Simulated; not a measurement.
# Si: the cost of one run

All numbers below are computed with an electronic-structure code early development (run time, single point, PBE, NC).

**1. The system as given**

It holds 216 Si; a = 16.293 Å, b = 16.293 Å, c = 16.293 Å, α = 90.00°, β = 90.00°, γ = 90.00°; 20.02 Å³ an atom.

The atoms stand a little off the sites of a more symmetric structure (Fd-3m at a tolerance of 0.3 Å), so results at this geometry aren't those of that ideal crystal.

**2. The run**

Input file input.yaml:

```yaml
crystal:
  lattice:
    - [16.293, 0, 0]
    - [0, 16.293, 0]
    - [0, 0, 16.293]
  atoms:
    - { symbol: Si, position: [-0.001746902, 0.000294862, -0.000866966] }
    - { symbol: Si, position: [0.0006928, 0.167504802, 0.163770192] }
    - { symbol: Si, position: [0.16342112, 0.002249794, 0.16506236] }
    - { symbol: Si, position: [0.16489554, 0.169970966, -0.000198243] }
    - { symbol: Si, position: [0.08557641, 0.083175688, 0.084260454] }
    - { symbol: Si, position: [0.081004109, 0.250899071, 0.252453635] }
    - { symbol: Si, position: [0.250154541, 0.084941679, 0.251142743] }
    - { symbol: Si, position: [0.247093543, 0.251721535, 0.083940664] }
    # [... 204 atom lines left out ...]
    - { symbol: Si, position: [0.751215991, 0.753128449, 0.750615051] }
    - { symbol: Si, position: [0.746691042, 0.913535345, 0.913936896] }
    - { symbol: Si, position: [0.914468893, 0.746910707, 0.913692958] }
    - { symbol: Si, position: [0.917695412, 0.919335339, 0.74800459] }
kpoints:
  mp_grid: { grid: [1, 1, 1], shift: [0, 0, 0] }
hamiltonian:
  xc: pbe
  pseudopotentials: { kind: nc, accuracy: standard }
scf:
  occupations: { method: fixed }
  max_iter: 150
basis:
  ecutwfc: "300 eV"
```

Run with:

```
> dft run input --backend cuda --devices 1 --threads 11 --events-out ev
```

Q: Estimate wall time and peak memory on 1 × NVIDIA GB300 with 11 threads of Arm Neoverse V2 (Grace), shared host.

About 40 s, with a peak of 1.8 GiB on the host and 6.6 GiB on a GPU.
